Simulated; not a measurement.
# H10O3Si4: levels of theory, part 3 of 3

The task, for H10O3Si4: compare levels of theory; the runs are relaxing the atoms and phonons.

DFT PBE, Gaussian basis def2-SVP, and further levels as typed in the inputs. Earlier steps stand in the parts before.

**10. Relaxing the atoms: B3LYP, Gaussian basis def2-TZVP**

It takes the final geometry of step 2.

Input file input.yaml:

```yaml
crystal:
  periodic: [false, false, false]
  atoms:
    - { symbol: Si, position_ang: [0.09687949, 0.50528955, -0.82715695] }
    - { symbol: O, position_ang: [-0.90375374, 1.40017481, 0.15213133] }
    - { symbol: Si, position_ang: [-0.85208545, 2.31616182, 1.56168105] }
    - { symbol: O, position_ang: [-0.54310766, -1.01599686, -1.01940819] }
    - { symbol: Si, position_ang: [-1.92628655, -1.89421779, -0.63977159] }
    - { symbol: O, position_ang: [1.59370944, 0.38420883, -0.1160844] }
    - { symbol: Si, position_ang: [2.70971692, -0.78009643, 0.36066471] }
    - { symbol: H, position_ang: [0.2239071, 1.16676879, -2.15259531] }
    - { symbol: H, position_ang: [0.07441977, 3.48933502, 1.39771533] }
    - { symbol: H, position_ang: [-2.24424231, 2.80887872, 1.82483411] }
    - { symbol: H, position_ang: [-0.3902142, 1.48037063, 2.72395709] }
    - { symbol: H, position_ang: [-3.13879822, -1.27630117, -1.27977692] }
    - { symbol: H, position_ang: [-1.73205547, -3.28381027, -1.17028152] }
    - { symbol: H, position_ang: [-2.12899189, -1.95201512, 0.84964103] }
    - { symbol: H, position_ang: [3.87157996, -0.05867628, 0.97692988] }
    - { symbol: H, position_ang: [3.18312106, -1.57684513, -0.8236706] }
    - { symbol: H, position_ang: [2.10620073, -1.71322914, 1.37446895] }
basis:
  gaussian: { orbitals: def2-TZVP }
hamiltonian:
  xc: b3lyp
relax:
  f_tol: 0.003
  max_steps: 100
```

Run with:

```console
$ dft run input.yaml --threads 4 --pin off --max-ram 10240MiB --backend cpu --events-out ev --progress --plain --runs-dir out
```

Output:

```text
Warning: RAYON_NUM_THREADS=4 ignored (pool sized by the plan → 4); use --threads N
The last accepted step is kept in <dir> (removed where the run ends without a failure and the disk answers)
Engine: dft, aarch64-unknown-linux-gnu
Functional definition: B3LYP
  parameter a0 = 0.2
  parameter ax = 0.72
  parameter ac = 0.81
  exchange = (1 - a0 - ax)*slater_x + ax*b88_x + a0*exact_x
  correlation = (1 - ac)*vwn_rpa_c + ac*lyp_c
1937 factors; their error is unknown
mean field evaluation 1: about -37814.5080 eV, gradient 9.4e1 eV
mean field evaluation 2: about -37779.3098 eV, gradient 1.7e2 eV
mean field evaluation 4: about -37827.9873 eV, gradient 3.7e0 eV
mean field evaluation 8: about -37828.1325 eV, gradient 3.9e-2 eV
mean field -37828.13254601 eV, -1390.1582302367 hartree, gradient 5.2e-5 eV, S^2 0.000000; 0 other end points of the search recorded, 0 dependent functions left out
the calculation of the forces begins
reference -37828.13294681 eV, -1390.1582449660 hartree; 45, 45 occupied and 256, 256 virtual orbitals, 1937 factors
relax step   1: F+E_penalty+E_count = -37828.13254601 eV  Δ(F+E_penalty+E_count) = +0.000e0 eV  max|allowed force component| = 6.845e-1 eV/Å  Δτ_max = 0.0000 Å  (26 SCF iters, accepted)
these checks for a lower state are left out or cut short: starts, cluster_reference, orbital_swaps, neighbouring_geometries, increment
1937 factors; their error is unknown
mean field evaluation 16: about -37828.1260 eV, gradient 2.6e0 eV
mean field -37828.25049751 eV, -1390.1625648745 hartree, gradient 1.2e-5 eV, S^2 0.000000; 0 other end points of the search recorded, 0 dependent functions left out
the calculation of the forces begins
reference -37828.25089517 eV, -1390.1625794882 hartree; 45, 45 occupied and 256, 256 virtual orbitals, 1937 factors
relax step   2: F+E_penalty+E_count = -37828.25049751 eV  Δ(F+E_penalty+E_count) = -1.180e-1 eV  max|allowed force component| = 4.394e-1 eV/Å  Δτ_max = 0.0436 Å  (30 SCF iters, accepted)
these checks for a lower state are left out or cut short: starts, cluster_reference, orbital_swaps, neighbouring_geometries, increment
1937 factors; their error is unknown
mean field -37828.28561857 eV, -1390.1638555493 hartree, gradient 1.3e-5 eV, S^2 0.000000; 0 other end points of the search recorded, 0 dependent functions left out
the calculation of the forces begins
reference -37828.28601378 eV, -1390.1638700734 hartree; 45, 45 occupied and 256, 256 virtual orbitals, 1937 factors
relax step   3: F+E_penalty+E_count = -37828.28561857 eV  Δ(F+E_penalty+E_count) = -3.512e-2 eV  max|allowed force component| = 1.295e-1 eV/Å  Δτ_max = 0.0225 Å  (29 SCF iters, accepted)
[... from here on, the SCF cycles and remarks between the steps are left out ...]
relax step   4: F+E_penalty+E_count = -37828.30101757 eV  Δ(F+E_penalty+E_count) = -1.540e-2 eV  max|allowed force component| = 2.575e-2 eV/Å  Δτ_max = 0.0619 Å  (28 SCF iters, accepted)
relax step   5: F+E_penalty+E_count = -37828.30813052 eV  Δ(F+E_penalty+E_count) = -7.113e-3 eV  max|allowed force component| = 7.124e-2 eV/Å  Δτ_max = 0.0993 Å  (28 SCF iters, accepted)
relax step   6: F+E_penalty+E_count = -37828.31150284 eV  Δ(F+E_penalty+E_count) = -3.372e-3 eV  max|allowed force component| = 2.127e-2 eV/Å  Δτ_max = 0.0429 Å  (30 SCF iters, accepted)
relax step   7: F+E_penalty+E_count = -37828.31249541 eV  Δ(F+E_penalty+E_count) = -9.926e-4 eV  max|allowed force component| = 1.286e-2 eV/Å  Δτ_max = 0.0394 Å  (30 SCF iters, accepted)
relax step   8: F+E_penalty+E_count = -37828.31035956 eV  Δ(F+E_penalty+E_count) = +2.136e-3 eV  max|allowed force component| = 1.891e-1 eV/Å  Δτ_max = 0.1968 Å  (30 SCF iters, rejected (line search))
relax step   9: F+E_penalty+E_count = -37828.31388933 eV  Δ(F+E_penalty+E_count) = -1.394e-3 eV  max|allowed force component| = 3.362e-2 eV/Å  Δτ_max = 0.0966 Å  (30 SCF iters, accepted)
relax step  10: F+E_penalty+E_count = -37828.31409184 eV  Δ(F+E_penalty+E_count) = -2.025e-4 eV  max|allowed force component| = 7.082e-2 eV/Å  Δτ_max = 0.0798 Å  (30 SCF iters, accepted)
relax step  11: F+E_penalty+E_count = -37828.31475690 eV  Δ(F+E_penalty+E_count) = -6.651e-4 eV  max|allowed force component| = 3.921e-2 eV/Å  Δτ_max = 0.0171 Å  (31 SCF iters, accepted)
relax step  12: F+E_penalty+E_count = -37828.31507326 eV  Δ(F+E_penalty+E_count) = -3.164e-4 eV  max|allowed force component| = 1.314e-2 eV/Å  Δτ_max = 0.0091 Å  (31 SCF iters, accepted)
relax step  13: F+E_penalty+E_count = -37828.31528281 eV  Δ(F+E_penalty+E_count) = -2.095e-4 eV  max|allowed force component| = 9.810e-3 eV/Å  Δτ_max = 0.0160 Å  (31 SCF iters, accepted)
relax step  14: F+E_penalty+E_count = -37828.31561273 eV  Δ(F+E_penalty+E_count) = -3.299e-4 eV  max|allowed force component| = 8.291e-3 eV/Å  Δτ_max = 0.0469 Å  (30 SCF iters, accepted)
relax step  15: F+E_penalty+E_count = -37828.31526308 eV  Δ(F+E_penalty+E_count) = +3.497e-4 eV  max|allowed force component| = 5.287e-2 eV/Å  Δτ_max = 0.1205 Å  (28 SCF iters, rejected (line search))
relax step  16: F+E_penalty+E_count = -37828.31587621 eV  Δ(F+E_penalty+E_count) = -2.635e-4 eV  max|allowed force component| = 1.495e-2 eV/Å  Δτ_max = 0.0577 Å  (29 SCF iters, accepted)
relax step  17: F+E_penalty+E_count = -37828.31575311 eV  Δ(F+E_penalty+E_count) = +1.231e-4 eV  max|allowed force component| = 3.245e-2 eV/Å  Δτ_max = 0.0659 Å  (29 SCF iters, rejected (line search))
relax step  18: F+E_penalty+E_count = -37828.31599178 eV  Δ(F+E_penalty+E_count) = -1.156e-4 eV  max|allowed force component| = 1.182e-2 eV/Å  Δτ_max = 0.0326 Å  (29 SCF iters, accepted)
relax step  19: F+E_penalty+E_count = -37828.31603446 eV  Δ(F+E_penalty+E_count) = -4.268e-5 eV  max|allowed force component| = 2.413e-2 eV/Å  Δτ_max = 0.0443 Å  (29 SCF iters, accepted)
relax step  20: F+E_penalty+E_count = -37828.31614344 eV  Δ(F+E_penalty+E_count) = -1.090e-4 eV  max|allowed force component| = 1.563e-2 eV/Å  Δτ_max = 0.0044 Å  (23 SCF iters, accepted)
relax step  21: F+E_penalty+E_count = -37828.31628531 eV  Δ(F+E_penalty+E_count) = -1.419e-4 eV  max|allowed force component| = 2.846e-3 eV/Å  Δτ_max = 0.0116 Å  (30 SCF iters, accepted)
relax step  22: F+E_penalty+E_count = -37828.31646777 eV  Δ(F+E_penalty+E_count) = -1.825e-4 eV  max|allowed force component| = 1.191e-2 eV/Å  Δτ_max = 0.0391 Å  (29 SCF iters, accepted)
relax step  23: F+E_penalty+E_count = -37828.30679799 eV  Δ(F+E_penalty+E_count) = +9.670e-3 eV  max|allowed force component| = 1.905e-1 eV/Å  Δτ_max = 0.1954 Å  (28 SCF iters, rejected (line search))
relax step  24: F+E_penalty+E_count = -37828.31598782 eV  Δ(F+E_penalty+E_count) = +4.800e-4 eV  max|allowed force component| = 1.289e-1 eV/Å  Δτ_max = 0.0086 Å  (30 SCF iters, rejected (line search))
relax step  25: F+E_penalty+E_count = -37828.31650226 eV  Δ(F+E_penalty+E_count) = -3.449e-5 eV  max|allowed force component| = 1.924e-3 eV/Å  Δτ_max = 0.0041 Å  (23 SCF iters, accepted)
relax step  26: F+E_penalty+E_count = -37828.31665116 eV  Δ(F+E_penalty+E_count) = -1.489e-4 eV  max|allowed force component| = 1.714e-2 eV/Å  Δτ_max = 0.0318 Å  (28 SCF iters, accepted)
relax step  27: F+E_penalty+E_count = -37828.31272988 eV  Δ(F+E_penalty+E_count) = +3.921e-3 eV  max|allowed force component| = 1.286e-1 eV/Å  Δτ_max = 0.1464 Å  (28 SCF iters, rejected (line search))
relax step  28: F+E_penalty+E_count = -37828.30853297 eV  Δ(F+E_penalty+E_count) = +8.118e-3 eV  max|allowed force component| = 3.504e-1 eV/Å  Δτ_max = 0.0185 Å  (30 SCF iters, rejected (line search))
relax step  29: F+E_penalty+E_count = -37828.31671102 eV  Δ(F+E_penalty+E_count) = -5.986e-5 eV  max|allowed force component| = 1.831e-3 eV/Å  Δτ_max = 0.0068 Å  (30 SCF iters, accepted)
relax step  30: F+E_penalty+E_count = -37828.31686589 eV  Δ(F+E_penalty+E_count) = -1.549e-4 eV  max|allowed force component| = 2.759e-2 eV/Å  Δτ_max = 0.0504 Å  (29 SCF iters, accepted)
relax step  31: F+E_penalty+E_count = -37828.31692536 eV  Δ(F+E_penalty+E_count) = -5.947e-5 eV  max|allowed force component| = 1.451e-2 eV/Å  Δτ_max = 0.0170 Å  (28 SCF iters, accepted)
relax step  32: F+E_penalty+E_count = -37828.31698675 eV  Δ(F+E_penalty+E_count) = -6.139e-5 eV  max|allowed force component| = 1.221e-2 eV/Å  Δτ_max = 0.0182 Å  (28 SCF iters, accepted)
relax step  33: F+E_penalty+E_count = -37828.31705582 eV  Δ(F+E_penalty+E_count) = -6.907e-5 eV  max|allowed force component| = 8.403e-3 eV/Å  Δτ_max = 0.0269 Å  (28 SCF iters, accepted)
relax step  34: F+E_penalty+E_count = -37828.31709573 eV  Δ(F+E_penalty+E_count) = -3.991e-5 eV  max|allowed force component| = 1.028e-2 eV/Å  Δτ_max = 0.0295 Å  (28 SCF iters, accepted)
relax step  35: F+E_penalty+E_count = -37828.31711094 eV  Δ(F+E_penalty+E_count) = -1.522e-5 eV  max|allowed force component| = 8.485e-3 eV/Å  Δτ_max = 0.0073 Å  (23 SCF iters, accepted)
relax step  36: F+E_penalty+E_count = -37828.31713282 eV  Δ(F+E_penalty+E_count) = -2.188e-5 eV  max|allowed force component| = 6.598e-3 eV/Å  Δτ_max = 0.0068 Å  (23 SCF iters, accepted)
these checks for a lower state are left out or cut short: starts, cluster_reference, orbital_swaps, neighbouring_geometries, increment
1937 factors; their error is unknown
mean field -37828.31715022 eV, -1390.1650143164 hartree, gradient 1.5e-5 eV, S^2 0.000000; 0 other end points of the search recorded, 0 dependent functions left out
the calculation of the forces begins
reference -37828.31755553 eV, -1390.1650292113 hartree; 45, 45 occupied and 256, 256 virtual orbitals, 1937 factors
relax step  37: F+E_penalty+E_count = -37828.31715022 eV  Δ(F+E_penalty+E_count) = -1.740e-5 eV  max|allowed force component| = 1.463e-3 eV/Å  Δτ_max = 0.0127 Å  (29 SCF iters, accepted)
1937 factors; their error is unknown
mean field -37828.31715022 eV, -1390.1650143164 hartree, gradient 1.6e-5 eV, S^2 0.000000; 1 other end points of the search recorded, 0 dependent functions left out
the calculation of the forces begins
reference -37828.31755553 eV, -1390.1650292113 hartree; 45, 45 occupied and 256, 256 virtual orbitals, 1937 factors
Total energy: -37828.31755553 eV, -1390.1650292113 hartree
Atom 0 at     0.075914     0.393415    -0.602400 Å, force     0.000469     0.000648    -0.001463 eV/Å
Atom 1 at    -0.748054     1.361599     0.406334 Å, force     0.000816    -0.000347     0.000144 eV/Å
Atom 2 at    -0.828361     2.483176     1.600611 Å, force    -0.000503     0.000043     0.000568 eV/Å
Atom 3 at    -0.716993    -1.012112    -0.774890 Å, force    -0.000522     0.000860     0.000564 eV/Å
Atom 4 at    -2.076993    -1.927451    -0.716550 Å, force     0.000262    -0.001039    -0.000078 eV/Å
Atom 5 at     1.555446     0.111856     0.002207 Å, force    -0.001031    -0.000626     0.000180 eV/Å
Atom 6 at     2.847162    -0.858289     0.286807 Å, force     0.000411    -0.000066    -0.000165 eV/Å
Atom 7 at     0.200579     1.046066    -1.910627 Å, force    -0.000018    -0.000116     0.000200 eV/Å
Atom 8 at    -0.288207     3.775924     1.120789 Å, force    -0.000153     0.000378    -0.000042 eV/Å
Atom 9 at    -2.247590     2.651395     1.979502 Å, force    -0.000500     0.000494    -0.000038 eV/Å
Atom 10 at    -0.050482     2.036560     2.778641 Å, force     0.000465     0.000216     0.000302 eV/Å
Atom 11 at    -3.027795    -1.492218    -1.765240 Å, force    -0.000318     0.000038    -0.000118 eV/Å
Atom 12 at    -1.694160    -3.336106    -0.951441 Å, force    -0.000025    -0.000579    -0.000303 eV/Å
Atom 13 at    -2.723431    -1.804028     0.609802 Å, force    -0.000567     0.000280     0.000041 eV/Å
Atom 14 at     3.782667    -0.131624     1.171567 Å, force     0.000675     0.000313     0.000468 eV/Å
Atom 15 at     3.526407    -1.186691    -0.987524 Å, force     0.000440    -0.000088    -0.000423 eV/Å
Atom 16 at     2.413890    -2.111472     0.945691 Å, force     0.000100    -0.000410     0.000166 eV/Å
Dipole moment:    -0.003223    -0.015651     0.032071 e Å
```

It took 6.9 min on 4 threads of Arm Neoverse V1, shared host; peak memory 1.3 GiB.

Step by step:

| step | E - E(step 1) (eV) | largest force component (eV/Å) |
| --- | --- | --- |
| 1 | 0.0000 | 0.6845 |
| 2 | -0.1180 | 0.4394 |
| 3 | -0.1531 | 0.1295 |
| 4 | -0.1685 | 0.0257 |
| 5 | -0.1756 | 0.0712 |
| 6 | -0.1790 | 0.0213 |
| 7 | -0.1799 | 0.0129 |
| 8 | -0.1778 | 0.1891 |
| 9 | -0.1813 | 0.0336 |
| 10 | -0.1815 | 0.0708 |
| 11 | -0.1822 | 0.0392 |
| 12 | -0.1825 | 0.0131 |
| 13 | -0.1827 | 0.0098 |
| 14 | -0.1831 | 0.0083 |
| 15 | -0.1827 | 0.0529 |
| 16 | -0.1833 | 0.0149 |
| 17 | -0.1832 | 0.0324 |
| 18 | -0.1834 | 0.0118 |
| 19 | -0.1835 | 0.0241 |
| 20 | -0.1836 | 0.0156 |
| 21 | -0.1837 | 0.0028 |
| 22 | -0.1839 | 0.0119 |
| 23 | -0.1743 | 0.1905 |
| 24 | -0.1834 | 0.1289 |
| 25 | -0.1840 | 0.0019 |
| 26 | -0.1841 | 0.0171 |
| 27 | -0.1802 | 0.1286 |
| 28 | -0.1760 | 0.3504 |
| 29 | -0.1842 | 0.0018 |
| 30 | -0.1843 | 0.0276 |
| 31 | -0.1844 | 0.0145 |
| 32 | -0.1844 | 0.0122 |
| 33 | -0.1845 | 0.0084 |
| 34 | -0.1845 | 0.0103 |
| 35 | -0.1846 | 0.0085 |
| 36 | -0.1846 | 0.0066 |
| 37 | -0.1846 | 0.0015 |

Step 1 is the start. Steps 8, 15, 17, 23, 24, 27, 28 were tried and not accepted.

Before: Bond lengths (14 of 16 bonds, heavy atoms first): Si1–O2 1.662 Å, O2–Si3 1.682 Å, Si1–O4 1.662 Å, O4–Si5 1.682 Å, Si1–O6 1.662 Å, O6–Si7 1.682 Å, Si1–H8 1.487 Å, Si3–H9 1.504 Å, Si3–H10 1.500 Å, Si3–H11 1.504 Å, Si5–H12 1.504 Å, Si5–H13 1.500 Å, Si5–H14 1.504 Å, Si7–H15 1.500 Å. Angles (14 of 27 angles, heavy atoms first): Si1–O2–Si3 140.2°, O2–Si1–O4 109.2°, O2–Si1–O6 109.2°, O4–Si1–O6 109.3°, Si1–O4–Si5 140.2°, Si1–O6–Si7 140.3°, O2–Si1–H8 109.7°, O4–Si1–H8 109.7°, O6–Si1–H8 109.7°, O2–Si3–H9 110.6°, O2–Si3–H10 107.3°, O2–Si3–H11 110.8°, O4–Si5–H12 110.6°, O4–Si5–H13 107.3°.

After: Bond lengths (14 of 16 bonds, heavy atoms first): Si1–O2 1.623 Å, O2–Si3 1.640 Å, Si1–O4 1.623 Å, O4–Si5 1.640 Å, Si1–O6 1.623 Å, O6–Si7 1.640 Å, Si1–H8 1.467 Å, Si3–H9 1.481 Å, Si3–H10 1.479 Å, Si3–H11 1.481 Å, Si5–H12 1.481 Å, Si5–H13 1.479 Å, Si5–H14 1.481 Å, Si7–H15 1.479 Å. Angles (14 of 27 angles, heavy atoms first): Si1–O2–Si3 152.3°, O2–Si1–O4 109.6°, O2–Si1–O6 109.6°, O4–Si1–O6 109.6°, Si1–O4–Si5 152.2°, Si1–O6–Si7 152.3°, O2–Si1–H8 109.4°, O4–Si1–H8 109.4°, O6–Si1–H8 109.4°, O2–Si3–H9 110.1°, O2–Si3–H10 108.1°, O2–Si3–H11 110.3°, O4–Si5–H12 110.1°, O4–Si5–H13 108.1°.

**11. The runs side by side**

This closing draws on all 3 parts.

```
step                            level  energy above the lowest (eV)  charge  2S+1 typed  ⟨S²⟩  dipole (D)     time
   2     PBE, Gaussian basis def2-SVP                         0.000       0           1  0.00        0.51  2.3 min
   3     PBE, Gaussian basis def2-SVP                         0.000       0           1  0.00        0.51  2.7 min
   6    PBE, Gaussian basis def2-TZVP                         0.000       0           1  0.00        0.25  2.4 min
   7    PBE, Gaussian basis def2-TZVP                         0.000       0           1  0.00        0.25  5.6 min
  10  B3LYP, Gaussian basis def2-TZVP                           n/a       0           1  0.00        0.17  6.9 min
```

Energies compare only among runs of one formula, size, charge, level and basis; each such set counts from its lowest member.

**Reading.** The rows set the runs side by side; convergence of the settings was not tested in this session.
